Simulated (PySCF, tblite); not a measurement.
**C3H6BFO2: geometry, infrared bands and NMR shifts**

What infrared bands and NMR shifts should C3H6BFO2 (`C=CCOB(O)F`) show?

The runs use tblite 0.8.0 and PySCF 2.14.0, with density-fitted response routines of our own; the level of theory stands in each step. All values are computed, except where a source is named. Atoms count from 0, in the outputs and in this text.

### 1 Starting geometry

13 atoms, charge 0, multiplicity 1; geometry from: force field or distance geometry start.

Bonds of the start (Å): C0–C1 1.32, C1–C2 1.50, C2–O3 1.38, O3–B4 1.47, B4–O5 1.48, B4–F6 1.48, C0–H7 1.10, C0–H8 1.07, C1–H9 1.08, C2–H10 1.12, C2–H11 1.10, O5–H12 0.98.

### 2 Optimising the geometry with GFN2-xTB

What the job is given:

```
{"job": {"kind": "relax", "xc": "GFN2-xTB", "basis": "xTB"}, "charge": 0, "multiplicity": 1}
C     -2.496300     0.071800     0.096000
C     -1.483900    -0.764400    -0.001100
C     -0.098600    -0.289000     0.333000
O      0.684100    -0.433700    -0.792200
B      2.064900     0.008000    -0.560100
O      2.315800     1.280800     0.143400
F      2.939200    -0.156100    -1.737300
H     -3.527400    -0.228800    -0.124800
H     -2.298700     1.079200     0.400300
H     -1.579900    -1.803300    -0.281700
H      0.295800    -0.990000     1.109700
H     -0.084600     0.714000     0.785200
H      3.265300     1.511700     0.028200
```

On the command line:

```
$ OMP_NUM_THREADS=1 python probes_run.py task.json out
```

The driver reads the jobs from task.json and runs them one after another.

Log:

```text
step      E/eV     max force
  0    -642.93977    4.843
  1    -643.79768    3.262
  2    -644.21434    2.025
  3    -644.29420    0.804
  4    -644.33576    0.438
  5    -644.35119    0.331
  6    -644.35554    0.242
  7    -644.35897    0.169
  8    -644.36378    0.312
  9    -644.36968    0.389
 10    -644.37485    0.326
 11    -644.37922    0.228
 12    -644.38364    0.241
 13    -644.38858    0.291
 14    -644.39293    0.227
 15    -644.39570    0.151
 16    -644.39755    0.128
 17    -644.39925    0.183
 18    -644.40100    0.189
 19    -644.40262    0.130
 20    -644.40389    0.097
 21    -644.40481    0.082
 22    -644.40549    0.077
 23    -644.40605    0.078
 24    -644.40656    0.065
 25    -644.40712    0.069
 26    -644.40777    0.093
 27    -644.40848    0.098
 28    -644.40912    0.078
 29    -644.40957    0.050
 30    -644.40986    0.045
 31    -644.41012    0.049
 32    -644.41042    0.042
 33    -644.41075    0.054
 34    -644.41103    0.042
 35    -644.41124    0.041
 36    -644.41144    0.043
 37    -644.41171    0.053
 38    -644.41208    0.064
 39    -644.41245    0.054
 40    -644.41272    0.034
 41    -644.41287    0.029
 42    -644.41299    0.032
 43    -644.41313    0.031
 44    -644.41325    0.026
 45    -644.41337    0.027
 46    -644.41349    0.027
 47    -644.41364    0.033
 48    -644.41379    0.029
 49    -644.41391    0.023
 50    -644.41399    0.022
 51    -644.41407    0.024
 52    -644.41416    0.025
 53    -644.41426    0.024
 54    -644.41436    0.026
 55    -644.41448    0.033
 56    -644.41468    0.046
 57    -644.41501    0.059
 58    -644.41544    0.054
 59    -644.41590    0.050
 60    -644.41634    0.049
 61    -644.41678    0.048
 62    -644.41728    0.063
 63    -644.41775    0.057
 64    -644.41808    0.069
 65    -644.41856    0.053
 66    -644.41902    0.052
 67    -644.41939    0.057
 68    -644.41979    0.050
 69    -644.42009    0.043
 70    -644.42030    0.043
 71    -644.42045    0.037
 72    -644.42064    0.038
 73    -644.42078    0.028
 74    -644.42083    0.017
 75    -644.42085    0.016
 76    -644.42087    0.011
 77    -644.42089    0.008
```

Step by step: (not every step is listed)

```
step  energy from step 0 (eV)  largest force (eV/Å)
   0                   0.0000                4.8429
   1                  -0.8579                3.2616
   2                  -1.2746                2.0248
   3                  -1.3544                0.8044
   4                  -1.3960                0.4382
   5                  -1.4114                0.3309
   6                  -1.4158                0.2424
   7                  -1.4192                0.1693
   8                  -1.4240                0.3119
  14                  -1.4532                0.2274
  20                  -1.4641                0.0974
  26                  -1.4680                0.0931
  32                  -1.4707                0.0421
  38                  -1.4723                0.0641
  44                  -1.4735                0.0260
  50                  -1.4742                0.0224
  56                  -1.4749                0.0464
  62                  -1.4775                0.0632
  68                  -1.4800                0.0498
  72                  -1.4809                0.0383
  73                  -1.4810                0.0284
  74                  -1.4811                0.0171
  75                  -1.4811                0.0164
  76                  -1.4811                0.0108
  77                  -1.4811                0.0075
```

Distances of close pairs at the start and the end, largest changes first:

```
  bond  before (Å)  after (Å)  change (Å)
 O3–B4       1.468      1.330      -0.138
 B4–F6       1.476      1.345      -0.131
 B4–O5       1.476      1.349      -0.127
 C2–O3       1.378      1.421      +0.043
O5–H12       0.984      0.957      -0.027
 C0–H7       1.096      1.076      -0.020
C2–H10       1.118      1.099      -0.019
 C0–H8       1.071      1.078      +0.007
```

The final coordinates are the input of the step that follows.

### 3 Infrared spectrum with GFN2-xTB

What the job is given:

```
{"job": {"kind": "ir", "xc": "GFN2-xTB", "basis": "xTB"}, "charge": 0, "multiplicity": 1}
C     -2.508999     0.066102     0.135702
C     -1.420299    -0.638251    -0.106225
C     -0.072806    -0.339162     0.478747
O      0.941292    -0.658520    -0.463834
B      2.024574     0.088115    -0.661912
O      2.314393     1.229512    -0.004698
F      2.883420    -0.358143    -1.595741
H     -3.462320    -0.201787    -0.285260
H     -2.494460     0.932680     0.776290
H     -1.438761    -1.503301    -0.753495
H      0.090626    -0.974400     1.361089
H      0.005998     0.708378     0.785718
H      3.132954     1.649264    -0.267850
```

Log:

```text
mode    cm-1     km/mol
  1      11.0      0.84
  2      53.9      0.23
  3     113.7      0.51
  4     182.0      4.24
  5     298.9      8.26
  6     351.0     13.28
  7     449.9     14.68
  8     487.3      1.06
  9     505.0     29.71
 10     570.9    265.26
 11     596.6     18.61
 12     833.2     14.24
 13     898.3     13.91
 14     921.7     15.83
 15     936.9    132.17
 16     964.8      5.88
 17    1021.8     26.00
 18    1074.2      3.96
 19    1132.2      4.66
 20    1203.1     37.18
 21    1235.5    498.20
 22    1256.8     38.50
 23    1313.4     65.20
 24    1388.9    635.10
 25    1410.3     15.00
 26    1445.2     14.69
 27    1717.1      7.19
 28    2867.8     31.68
 29    2935.7     23.71
 30    3082.3     10.51
 31    3102.3     21.80
 32    3133.9     36.78
 33    3642.3     45.38
```

The strongest bands and the atoms that carry them (share of the mass-weighted mode):

```
cm⁻¹  km/mol                        atoms
 571   265.3   B4 58 %, H12 21 %, O5 13 %
 937   132.2            H12 64 %, O5 12 %
1203    37.2           H10 49 %, H11 37 %
1236   498.2    B4 66 %, O5 12 %, F6 10 %
1257    38.5                      H9 56 %
1313    65.2  H11 41 %, H10 21 %, C2 18 %
1389   635.1             B4 59 %, O3 23 %
3642    45.4                     H12 94 %
```

### 4 NMR shieldings: PBE0/pcSseg-1

Settings changed since step 3:

```diff
@@ -1,2 +1,2 @@
-{"job": {"kind": "ir", "xc": "GFN2-xTB", "basis": "xTB"}, "charge": 0, "multiplicity": 1}
+{"job": {"kind": "nmr", "xc": "PBE0", "basis": "pcSseg-1"}, "charge": 0, "multiplicity": 1}
 C     -2.508999     0.066102     0.135702
```

Level: GIAO PBE0/pcSseg-1 NMR shielding, non-relativistic, gas phase.

Log:

```text
coarse grid: 11328 points
cycle   1  E = -392.5350882799  dE =  9.705e-01  |g| = 8.945e-01  |ddm| = 3.094e+00
cycle   2  E = -392.4487069125  dE =  8.638e-02  |g| = 1.165e+00  |ddm| = 1.072e+00
cycle   3  E = -392.6728625184  dE = -2.242e-01  |g| = 7.193e-02  |ddm| = 6.182e-01
cycle   4  E = -392.6736339626  dE = -7.714e-04  |g| = 3.804e-02  |ddm| = 6.193e-02
cycle   5  E = -392.6738732467  dE = -2.393e-04  |g| = 8.876e-03  |ddm| = 2.418e-02
cycle   6  E = -392.6738855025  dE = -1.226e-05  |g| = 2.579e-03  |ddm| = 6.325e-03
cycle   7  E = -392.6738868340  dE = -1.331e-06  |g| = 5.253e-04  |ddm| = 1.832e-03
final grid: 111088 points
cycle   8  E = -392.7383385140  dE = -4.209e-05  |g| = 1.037e-02  |ddm| = 2.044e-02
cycle   9  E = -392.7383223978  dE =  1.612e-05  |g| = 1.433e-02  |ddm| = 1.335e-02
cycle  10  E = -392.7383584793  dE = -3.608e-05  |g| = 1.226e-03  |ddm| = 7.828e-03
cycle  11  E = -392.7383587928  dE = -3.135e-07  |g| = 2.020e-04  |ddm| = 9.240e-04
cycle  12  E = -392.7383587986  dE = -5.776e-09  |g| = 1.003e-04  |ddm| = 1.542e-04
cycle  13  E = -392.7383588002  dE = -1.604e-09  |g| = 2.553e-05  |ddm| = 6.077e-05
cycle  14  E = -392.7383588003  dE = -1.227e-10  |g| = 7.449e-06  |ddm| = 2.236e-05
converged SCF energy = -392.7383588003

GIAO shielding tensors (ppm)
atom      isotropic    diamagn.    paramagn.     s11        s22        s33       span
  0 C       66.641     253.802    -187.161    -46.329     79.365    166.887    213.216
  1 C       39.838     255.599    -215.761    -78.592     50.581    147.524    226.116
  2 C      115.641     245.325    -129.684     89.434    106.382    151.107     61.673
  3 O      246.098     394.543    -148.445    149.779    269.552    318.965    169.186
  4 B       85.303     196.465    -111.162     70.740     81.915    103.255     32.515
  5 O      254.951     388.195    -133.244    186.440    284.957    293.456    107.016
  6 F      304.706     467.822    -163.115    197.414    355.892    360.812    163.398
  7 H       26.306      28.321      -2.015     23.496     25.493     29.929      6.432
  8 H       26.289      31.239      -4.950     23.230     25.583     30.053      6.823
  9 H       25.264      30.725      -5.461     22.875     24.551     28.365      5.490
 10 H       26.832      29.413      -2.581     22.337     26.905     31.254      8.916
 11 H       26.881      32.184      -5.302     22.295     27.302     31.047      8.752
 12 H       28.149      29.013      -0.864     21.576     23.535     39.336     17.760
```

Wall time 59 s (1 thread of Intel Xeon at 2.50GHz, shared host); peak memory 0.7 GiB.

The references, computed at this level on geometries of the same kind, shield at (ppm): 1H TMS 31.72, 13C TMS 186.9, 19F CFCl3 170.9, 17O H2O 336.1, 11B BF3·OEt2 100.1. Their shielding less the atom's gives the shift. The references are single molecules in the gas phase, so shifts against H2O, NH3, PH3, H3PO4 or CFCl3 are not on the usual liquid scales and can be off by tens of ppm. Atoms listed in one row are averaged.

```
   atoms                                 environment  σ (ppm)  δ (ppm)  δ scaled to CDCl3
      C1                                   alkene CH     39.8    147.1              141.6
      C0                        terminal =CH2 carbon     66.6    120.3              115.5
      C2                 allylic sp3 CH2 bonded to O    115.6     71.3               67.7
      H9                    hydrogen on an alkene CH    25.26     6.45               6.19
      H8          hydrogen on a terminal =CH2 carbon    26.29     5.43               5.22
      H7          hydrogen on a terminal =CH2 carbon    26.31     5.41               5.21
H10, H11  hydrogen on an allylic sp3 CH2 bonded to O    26.86     4.86               4.69
     H12           hydrogen on an oxygen bonded to B    28.15     3.57                  –
      O3                       oxygen bonded to C, B    246.1     90.0                  –
      O5                       oxygen bonded to B, H    255.0     81.1                  –
      B4                      boron bonded to F, 2 O     85.3     14.8                  –
      F6                        fluorine bonded to B    304.7   -133.8                  –
```

The scaled column applies a straight-line fit of computed shieldings to shifts measured in CDCl3, and one for carbons that bear F (root-mean-square error 0.16 ppm for H, 1.9 ppm for C).

The run also stored atomic charges by several schemes (e):

```
atoms  Mulliken    IAO  Hirshfeld  ESP fit
   C0     -0.15  -0.32      -0.10    -0.52
   C1     -0.26  -0.14      -0.04    -0.07
   C2      0.12  -0.05       0.02     0.26
   O3     -0.49  -0.41      -0.18    -0.53
   B4      0.67   0.71       0.31     0.91
   O5     -0.43  -0.57      -0.26    -0.74
   F6     -0.33  -0.36      -0.18    -0.38
```

Mayer bond orders: C0–C1 1.99, C1–C2 1.03, C2–O3 0.85, O3–B4 1.20, B4–O5 1.19, B4–F6 1.06.

Orbitals, density, ELF and potential are computed afterwards from the orbital file.

Frontier orbitals at PBE0/pcSseg-1, with the share of their density that lies nearest to each atom:

```
orbital  energy (eV)                                            lies on
   HOMO        -7.81                    C0, C1 about 36 % each; H10 7 %
   LUMO         0.08  C0, C1 about 30 % each; H7, H8, H9 about 9 % each
```

ELF in a plane through or near 7 of the atoms.

Values, 10 rows by 14 columns:
```
0.00 0.00 0.00 0.00 0.00 0.00 0.00 0.00 0.00 0.00 0.00 0.00 0.00 0.00
0.00 0.00 0.00 0.00 0.00 0.00 0.00 0.00 0.00 0.00 0.00 0.00 0.00 0.00
0.00 0.00 0.00 0.03 0.18 0.16 0.00 0.02 0.01 0.84 0.75 0.01 0.00 0.00
0.00 0.00 0.70 0.90 0.82 0.76 0.04 0.86 0.03 0.99 0.98 0.05 0.00 0.00
0.00 0.00 0.53 0.86 0.53 0.52 0.05 0.60 0.11 0.58 0.58 0.59 0.04 0.00
0.00 0.00 0.02 0.11 0.13 0.22 0.62 0.35 0.50 0.90 0.83 0.99 0.28 0.00
0.00 0.00 0.36 0.84 0.81 0.39 0.88 0.04 0.88 0.68 0.06 0.44 0.01 0.00
0.00 0.00 0.13 0.74 0.71 0.03 0.61 0.01 0.99 0.98 0.02 0.00 0.00 0.00
0.00 0.00 0.00 0.06 0.09 0.00 0.01 0.00 0.26 0.16 0.00 0.00 0.00 0.00
0.00 0.00 0.00 0.00 0.00 0.00 0.00 0.00 0.00 0.00 0.00 0.00 0.00 0.00
```
The map spans 12.0 Å across and 8.3 Å up, centred on the molecule. Atoms in the plane (x, y in Å): C0 (2.5, 0.3), B4 (-2.1, -0.4), O5 (-2.4, 0.9), F6 (-3.0, -1.3), H8 (2.4, 1.4), H9 (1.5, -1.6), H12 (-3.3, 1.1).

log10 of the density (e/Å³) in the same plane.

Values, 10 rows by 14 columns:
```
-4.0 -4.0 -4.0 -4.0 -4.0 -4.0 -4.0 -4.0 -4.0 -4.0 -4.0 -4.0 -4.0 -4.0
-4.0 -4.0 -4.0 -4.0 -3.7 -4.0 -4.0 -4.0 -3.7 -3.3 -3.4 -4.0 -4.0 -4.0
-4.0 -4.0 -3.2 -2.1 -1.6 -1.9 -2.7 -2.5 -2.5 -1.7 -1.8 -2.8 -4.0 -4.0
-4.0 -3.9 -1.7 -0.3  0.2 -0.7 -1.5 -1.2 -1.6 -0.3 -0.4 -1.9 -3.1 -4.0
-4.0 -3.8 -1.6 -0.1  0.8 -0.3 -1.1 -0.7 -0.8  0.1  0.1 -1.0 -2.4 -3.9
-4.0 -3.9 -2.0 -0.8  0.0 -0.1 -0.2 -0.5  0.1  0.3  0.1 -0.6 -2.1 -3.8
-4.0 -3.5 -1.3  0.6  0.5 -0.2  0.3 -1.0 -0.1 -0.3 -1.2 -1.7 -2.8 -4.0
-4.0 -3.9 -1.7 -0.2 -0.4 -1.3 -1.0 -1.7 -0.7 -0.9 -2.2 -3.1 -4.0 -4.0
-4.0 -4.0 -3.2 -2.1 -2.0 -2.8 -2.8 -2.9 -2.2 -2.3 -3.2 -4.0 -4.0 -4.0
-4.0 -4.0 -4.0 -4.0 -4.0 -4.0 -4.0 -4.0 -3.8 -3.9 -4.0 -4.0 -4.0 -4.0
```
The map spans 12.0 Å across and 8.3 Å up, centred on the molecule. Atoms in the plane (x, y in Å): C0 (2.5, 0.3), B4 (-2.1, -0.4), O5 (-2.4, 0.9), F6 (-3.0, -1.3), H8 (2.4, 1.4), H9 (1.5, -1.6), H12 (-3.3, 1.1).

On the surface of density 0.002 e/bohr³ the electrostatic potential runs from -1.25 V near O3 to 2.44 V near H12.

### 5 Summary of results

| quantity | value |
| --- | --- |
| strongest single infrared mode (GFN2-xTB) | 1389 cm⁻¹, 635 km/mol |
| zero-point energy (GFN2-xTB) | 58.8 kcal/mol |
| 13C shifts against TMS (PBE0/pcSseg-1) | 147.1, 120.3, 71.3 ppm |
| 1H shifts against TMS (PBE0/pcSseg-1, means over atoms taken as alike) | 6.45, 5.43, 5.41, 4.86, 3.57 ppm |
| 17O shifts against H2O (PBE0/pcSseg-1) | 90.0, 81.1 ppm |
| 11B shifts against BF3·OEt2 (PBE0/pcSseg-1) | 14.8 ppm |
| 19F shifts against CFCl3 (PBE0/pcSseg-1) | -133.8 ppm |
| surface potential, least and greatest | -1.25 V and 2.44 V |

Relaxing lowered the energy by 1.481 eV in 77 steps; the close pair that moved most is O3–B4, from 1.468 to 1.330 Å. All 33 modes are real, so the xTB geometry is a minimum. The strongest single mode, at 1389 cm⁻¹, moves mainly B4. Unscaled tight-binding wavenumbers are off by several per cent, some by more. Its intensities can rank the bands wrongly. The most deshielded carbon is C1 (alkene CH), at 147.1 ppm: as expected for a trigonal carbon in a double bond. The most deshielded hydrogen is H9 (hydrogen on an alkene CH), at 6.45 ppm: attached to an sp2 carbon and in the plane of the double bond. At PBE0/pcSseg-1: The widest tensor belongs to C1: span 226 ppm, with a paramagnetic part of -216 ppm.
